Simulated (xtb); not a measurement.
**GFN2-xTB run of TiN2H4F2 (SMILES [NH2][Ti]([NH2])([F])[F])**

Aim: a structure relaxation of TiN2H4F2. 

The calculation is run with xtb 6.7.1.

6 further runs of the same task are left out: 6 set aside as unsound or not needed.

## Step 1: The molecule

TiN2H4F2: 9 atoms, total charge 0, spin state singlet. As SMILES, `[NH2][Ti]([NH2])([F])[F]`. All atoms were displaced at random from a relaxed shape. The run starts from this shape.

Bond lengths: N1–Ti2 1.772 Å, Ti2–N3 1.768 Å, Ti2–F4 1.711 Å, Ti2–F5 1.825 Å, N1–H6 1.064 Å, N1–H7 0.970 Å, N3–H8 1.059 Å, N3–H9 1.089 Å. Some angles: N1–Ti2–N3 110.3°, N1–Ti2–F4 113.1°, N1–Ti2–F5 106.8°, N3–Ti2–F4 107.3°, N3–Ti2–F5 110.2°, F4–Ti2–F5 109.1°, Ti2–N1–H6 121.0°, Ti2–N1–H7 127.7°, Ti2–N3–H8 129.8°, Ti2–N3–H9 131.5°.

## Step 2: A geometry optimisation at GFN2-xTB

detailed.inp

```
$chrg 0
$spin 0
$end
```

geom.xyz

```xyz
9

N     -1.18451     0.64104    -0.70111
Ti     0.36984    -0.17545    -0.46411
N      0.69487    -0.38952     1.26006
F      0.43239    -1.72426    -1.18867
F      1.64554     0.89004    -1.21816
H     -1.81431     0.87084     0.12543
H     -1.60850     0.87698    -1.54080
H      0.49037    -1.21504     1.89074
H      1.21995     0.23789     1.97922
```

Launch:

```bash
$ xtb -o normal --input detailed.inp -- geom.xyz > geom.out 2> xtb.err
```

The program printed:

```text
* xtb version 6.7.1
[...]
          :  # basis functions                  30          :
[...]
          :  # electrons                        32          :
[...]
          :  Hamiltonian                  GFN2-xTB          :
[...]
          :  net charge                          0          :
          :  unpaired electrons                  0          :
[...]
   *** convergence criteria satisfied after 13 iterations ***
[...]
   *** GEOMETRY OPTIMIZATION CONVERGED AFTER 10 ITERATIONS ***
[...]
   *** convergence criteria satisfied after 3 iterations ***
[...]
         ::                     SUMMARY                     ::
         :::::::::::::::::::::::::::::::::::::::::::::::::::::
         :: total energy             -19.146462623338 Eh    ::
         :: gradient norm              0.000575782742 Eh/a0 ::
         :: HOMO-LUMO gap              3.112524784947 eV    ::
         ::.................................................::
         :: SCC energy               -19.265299066769 Eh    ::
         :: -> isotropic ES            0.086830416309 Eh    ::
         :: -> anisotropic ES          0.005197719652 Eh    ::
         :: -> anisotropic XC          0.002457206470 Eh    ::
         :: -> dispersion             -0.003799417599 Eh    ::
         :: repulsion energy           0.118836443431 Eh    ::
         :: add. restraining           0.000000000000 Eh    ::
         :: total charge              -0.000000000000 e     ::
         :::::::::::::::::::::::::::::::::::::::::::::::::::::
[...]
        16        2.0000           -0.3826310             -10.4119 (HOMO)
        17                         -0.2682479              -7.2994 (LUMO)
[...]
     #   Z          covCN         q      C6AA      α(0)
     1   7 N        2.495    -0.489    33.037     8.536
     2  22 Ti       2.897     1.066   102.466    24.719
     3   7 N        2.495    -0.486    32.941     8.523
     4   9 F        0.664    -0.417    13.758     4.378
     5   9 F        0.664    -0.417    13.762     4.379
     6   1 H        0.861     0.185     1.186     1.706
     7   1 H        0.868     0.184     1.190     1.708
     8   1 H        0.864     0.187     1.174     1.697
     9   1 H        0.864     0.187     1.175     1.698
[...]
     #   Z sym  total        # sym  WBO       # sym  WBO       # sym  WBO
 ---------------------------------------------------------------------------
     1   7 N    3.107 --     2 Ti   1.177     6 H    0.906     7 H    0.896
     2  22 Ti   4.459 --     3 N    1.193     1 N    1.177     4 F    0.921
                             5 F    0.921
     3   7 N    3.114 --     2 Ti   1.193     8 H    0.900     9 H    0.900
     4   9 F    1.024 --     2 Ti   0.921
     5   9 F    1.024 --     2 Ti   0.921
     6   1 H    0.966 --     1 N    0.906
     7   1 H    0.966 --     1 N    0.896
     8   1 H    0.965 --     3 N    0.900
     9   1 H    0.965 --     3 N    0.900
 ---------------------------------------------------------------------------
[...]
molecular dipole:
                 x           y           z       tot (Debye)
 q only:       -0.832       0.366       1.065
   full:       -0.645       0.287       0.851       2.811
molecular quadrupole (traceless):
[...]
          | TOTAL ENERGY              -19.146462623338 Eh   |
          | GRADIENT NORM               0.000575782742 Eh/α |
          | HOMO-LUMO GAP               3.112524784947 eV   |
           -------------------------------------------------
[...]
```

Standard error:

```text
normal termination of xtb
```

Run time: 0.12 s. Hardware: 1 thread of Intel Xeon at 2.70GHz, shared host.

The path in brief:

| step | energy from the first frame kept (eV) |
| --- | --- |
| 0 | 0.0000 |
| 1 | -0.3065 |
| 2 | -0.4006 |
| 3 | -0.4110 |
| 4 | -0.4147 |
| 5 | -0.4161 |
| 6 | -0.4172 |
| 7 | -0.4178 |
| 8 | -0.4182 |
| 9 | -0.4183 |

After the run. Bond lengths: N1–Ti2 1.837 Å, Ti2–N3 1.838 Å, Ti2–F4 1.732 Å, Ti2–F5 1.733 Å, N1–H6 1.017 Å, N1–H7 1.022 Å, N3–H8 1.020 Å, N3–H9 1.020 Å. Some angles: N1–Ti2–N3 106.8°, N1–Ti2–F4 109.1°, N1–Ti2–F5 108.9°, N3–Ti2–F4 108.9°, N3–Ti2–F5 109.1°, F4–Ti2–F5 113.8°, Ti2–N1–H6 131.6°, Ti2–N1–H7 119.7°, Ti2–N3–H8 124.7°, Ti2–N3–H9 124.7°.

## Step 3: Results

Level: GFN2-xTB.

```
                      quantity         value
       total energy at the end  -19.14646 Eh
                 dipole moment        2.81 D
                   HOMO energy     -10.41 eV
                   LUMO energy      -7.30 eV
                 HOMO–LUMO gap       3.11 eV
             dispersion energy  -9.98 kJ/mol
mean polarisability (D4 model)    57.3 bohr³
```

At the final geometry: Bond lengths: N1–Ti2 1.837 Å, Ti2–N3 1.838 Å, Ti2–F4 1.732 Å, Ti2–F5 1.733 Å, N1–H6 1.017 Å, N1–H7 1.022 Å, N3–H8 1.020 Å, N3–H9 1.020 Å. Some angles: N1–Ti2–N3 106.8°, N1–Ti2–F4 109.1°, N1–Ti2–F5 108.9°, N3–Ti2–F4 108.9°, N3–Ti2–F5 109.1°, F4–Ti2–F5 113.8°, Ti2–N1–H6 131.6°, Ti2–N1–H7 119.7°, Ti2–N3–H8 124.7°, Ti2–N3–H9 124.7°. The optimisation took 10 steps and changed the energy by -0.418 eV.
